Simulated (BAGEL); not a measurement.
# A workflow on singlet [CH6ClSi2]+

Wanted: a single-point energy (singlet [CH6ClSi2]+, HF/cc-pVDZ), then a single-point energy (doublet CH6ClSi2, NEVPT2(3,3)/cc-pVDZ) of CH6ClSi2. 

Program for the calculation: BAGEL 1.2.2.

## (1) Starting point

The species is [CH6ClSi2]+ (10 atoms), meant as a singlet with charge +1. As SMILES of the parent species, `C[Si]([SiH3])Cl`. The C1–H6 distance was set to 2.078 Å, away from the relaxed value. That shape belongs to the parent species and isn't relaxed for this state. At this shape a bond of the SMILES string is far longer than usual.

Bond lengths: C1–Si2 1.872 Å, Si2–Si3 2.338 Å, Si2–Cl4 2.073 Å, C1–H5 1.093 Å, C1–H7 1.092 Å, Si3–H8 1.485 Å, Si3–H9 1.490 Å, Si3–H10 1.489 Å. Some angles: C1–Si2–Si3 115.2°, C1–Si2–Cl4 108.2°, Si3–Si2–Cl4 108.6°, Si2–C1–H5 110.0°, Si2–C1–H7 110.6°, Si2–Si3–H8 109.0°, Si2–Si3–H9 112.4°, Si2–Si3–H10 108.4°, H5–C1–H7 108.6°, H8–Si3–H9 109.1°.

## (2) The energy at HF/cc-pVDZ (density fitting with svp-jkfit) (run 1)

calc.json

```json
{ "bagel": [

{
  "title": "molecule",
  "basis": "cc-pvdz.json",
  "df_basis": "svp-jkfit",
  "angstrom": false,
  "geometry": [
    { "atom": "C", "xyz": [    -0.85467588,     2.08149364,    -3.08189009 ] },
    { "atom": "Si", "xyz": [    -0.05305406,    -1.36404400,    -3.05618981 ] },
    { "atom": "Si", "xyz": [     3.05913589,    -2.54795742,    -0.15205870 ] },
    { "atom": "Cl", "xyz": [    -3.32171334,    -3.37698027,    -2.27119758 ] },
    { "atom": "H", "xyz": [     0.83908564,     3.19699897,    -3.47117367 ] },
    { "atom": "H", "xyz": [    -2.31207991,     3.17625167,     0.39627557 ] },
    { "atom": "H", "xyz": [    -2.26063212,     2.49005243,    -4.53565639 ] },
    { "atom": "H", "xyz": [     3.50700099,    -5.31017009,    -0.36937721 ] },
    { "atom": "H", "xyz": [     2.33707154,    -1.93757588,     2.50054986 ] },
    { "atom": "H", "xyz": [     5.43017526,    -1.17204783,    -0.78247134 ] }
  ]
},

{ "title": "hf", "charge": 1 },

{ "title": "print", "file": "orbitals.molden", "orbitals": true }

]}
```

The basis set cc-pVDZ is read from a file made from the Basis Set Exchange's data (not shown).

The run is started by

```bash
$ BAGEL_NUM_THREADS=1 BAGEL calc.json > calc.out
```

Output:

```text
* using 1 threads per process

  ===============================================================
  ===============================================================

  *** Geometry ***

  { "atom" : "C", "xyz" : [     -0.854676,      2.081494,     -3.081890 ] },
  { "atom" : "Si", "xyz" : [     -0.053054,     -1.364044,     -3.056190 ] },
  { "atom" : "Si", "xyz" : [      3.059136,     -2.547957,     -0.152059 ] },
  { "atom" : "Cl", "xyz" : [     -3.321713,     -3.376980,     -2.271198 ] },
  { "atom" : "H", "xyz" : [      0.839086,      3.196999,     -3.471174 ] },
  { "atom" : "H", "xyz" : [     -2.312080,      3.176252,      0.396276 ] },
  { "atom" : "H", "xyz" : [     -2.260632,      2.490052,     -4.535656 ] },
  { "atom" : "H", "xyz" : [      3.507001,     -5.310170,     -0.369377 ] },
  { "atom" : "H", "xyz" : [      2.337072,     -1.937576,      2.500550 ] },
  { "atom" : "H", "xyz" : [      5.430175,     -1.172048,     -0.782471 ] },

  Number of auxiliary basis functions:      567

  Since a DF basis is specified, we compute 2- and 3-index integrals:
    o Being stored without compression. Storage requirement is 0.044 GB

  Number of basis functions:       98
  Number of electrons      :       57

    * METHOD: MOLECULE                             0.38

  *** RHF ***

  === Nuclear Repulsion ===
   254.5923390933

      * DIIS with orbital gradients will be used.

  === RHF iteration (cc-pvdz.json) ===
      0      -1078.17770565          0.00926282           0.15
      1      -1078.28901870          0.00511498           0.15
      2      -1078.31143948          0.00141595           0.15
      3      -1078.31447336          0.00026903           0.15
      4      -1078.31459779          0.00010724           0.15
      5      -1078.31461782          0.00003315           0.15
      6      -1078.31462093          0.00001194           0.15
      7      -1078.31462140          0.00000502           0.15
      8      -1078.31462150          0.00000219           0.15
      9      -1078.31462151          0.00000100           0.15
     10      -1078.31462152          0.00000041           0.15
     11      -1078.31462152          0.00000018           0.15
     12      -1078.31462152          0.00000007           0.15
     13      -1078.31462152          0.00000003           0.15
     14      -1078.31462152          0.00000001           0.15
    * SCF iteration converged.

    * Permanent dipole moment:
           (   -0.710003,    -1.196073,     0.514125) a.u.

    * METHOD: HF                                   2.49

    * METHOD: PRINT                                0.02

  ===============================================================
```

It took 3.3 s on 1 thread of Arm Neoverse V1, shared host; peak memory 0.16 GiB.

## (3) Doublet neutral CH6ClSi2: a single-point energy at NEVPT2(3,3)/cc-pVDZ (density fitting with svp-jkfit) (run 2)

input.json

```json
{ "bagel" : [

{
  "title" : "molecule",
  "basis" : "cc-pvdz.json",
  "df_basis" : "svp-jkfit",
  "angstrom" : "false",
  "geometry" : [
    { "atom" : "C", "xyz" : [ -0.85467588,  2.08149364, -3.08189009 ] },
    { "atom" : "Si", "xyz" : [ -0.05305406, -1.36404400, -3.05618981 ] },
    { "atom" : "Si", "xyz" : [  3.05913589, -2.54795742, -0.15205870 ] },
    { "atom" : "Cl", "xyz" : [ -3.32171334, -3.37698027, -2.27119758 ] },
    { "atom" : "H", "xyz" : [  0.83908564,  3.19699897, -3.47117367 ] },
    { "atom" : "H", "xyz" : [ -2.31207991,  3.17625167,  0.39627557 ] },
    { "atom" : "H", "xyz" : [ -2.26063212,  2.49005243, -4.53565639 ] },
    { "atom" : "H", "xyz" : [  3.50700099, -5.31017009, -0.36937721 ] },
    { "atom" : "H", "xyz" : [  2.33707154, -1.93757588,  2.50054986 ] },
    { "atom" : "H", "xyz" : [  5.43017526, -1.17204783, -0.78247134 ] }
  ]
},
{
  "title" : "hf",
  "charge" : 1
},
{
  "title" : "casscf",
  "nstate" : 1,
  "nact" : 3,
  "nclosed" : 27,
  "nspin" : 1,
  "active" : [28, 29, 30],
  "maxiter" : 200,
  "natocc" : "true"
},
{
  "title" : "nevpt2",
  "nstate" : 1,
  "nact" : 3,
  "nclosed" : 27,
  "nspin" : 1,
  "active" : [28, 29, 30],
  "maxiter" : 200,
  "natocc" : "true",
  "ncore" : 16
},
{
  "title" : "print",
  "file" : "orbitals.molden",
  "orbitals" : "true"
}

]}
```

The basis set cc-pVDZ is read from a file made from the Basis Set Exchange's data (not shown).

The run is started by

```bash
$ BAGEL_NUM_THREADS=1 BAGEL input.json > input.out
```

Output:

```text
* using 1 threads per process

  ===============================================================
  ===============================================================

  *** Geometry ***

  { "atom" : "C", "xyz" : [     -0.854676,      2.081494,     -3.081890 ] },
  { "atom" : "Si", "xyz" : [     -0.053054,     -1.364044,     -3.056190 ] },
  { "atom" : "Si", "xyz" : [      3.059136,     -2.547957,     -0.152059 ] },
[... 6 lines of this table left out ...]
  { "atom" : "H", "xyz" : [      5.430175,     -1.172048,     -0.782471 ] },

  Number of auxiliary basis functions:      567

  Since a DF basis is specified, we compute 2- and 3-index integrals:
    o Being stored without compression. Storage requirement is 0.044 GB

  Number of basis functions:       98
  Number of electrons      :       57

    * METHOD: MOLECULE                             0.38

  *** RHF ***

[... 11 lines left out ...]
    * SCF iteration converged.
[... 1 line left out ...]
    * Permanent dipole moment:
[... 28 lines left out ...]
    * Second-order optimization converged. *
[... 5 lines left out ...]
      0  0     -1078.58314107     5.49e-02      0.00
      1  0     -1078.64883384     1.63e-02      0.00
      2  0     -1078.65292011     5.80e-04      0.00
[... 4 lines of this table left out ...]
      7  0 *   -1078.65292723     2.23e-15      0.00

     * ci vector, state   0, <S^2> = 0.7500
       2a.    -0.9175207124
       .a2    -0.2707274392
       aba     0.2195229367
       baa     0.1100297150
       aab     0.1094932216
       .2a     0.0755132570
       a.2    -0.0671985309

    * METHOD: CASSCF                               9.25

    * freezing 16 orbitals

  === DF-NEVPT2 calculation ===

    * 3-index integral transformation done
    * assembly done

      NEVPT2 correlation energy:   -0.4387960913      0.26

          (+0)     -0.3559287987
          (+0)'    -0.0191187329
          (+1)     -0.0133858801
          (+1)'    -0.0006621541
          (+2)     -0.0004555917
          (-1)     -0.0437466993
          (-1)'    -0.0016621465
          (-2)     -0.0038360881

      NEVPT2 total energy:       -1079.0917233222

    * METHOD: NEVPT2                               0.53

    * METHOD: PRINT                                0.02

  ===============================================================
```

Wall time 13 s (1 thread of Arm Neoverse V1, shared host); peak memory 0.16 GiB.

## (4) Summary of results

```
                              quantity           value
       run 1, HF/cc-pVDZ: total energy  -1078.31462 Eh
        run 1, HF/cc-pVDZ: HOMO energy       -15.66 eV
        run 1, HF/cc-pVDZ: LUMO energy        -6.78 eV
      run 1, HF/cc-pVDZ: HOMO–LUMO gap         8.88 eV
doublet neutral CH6ClSi2: total energy  -1079.09172 Eh
```
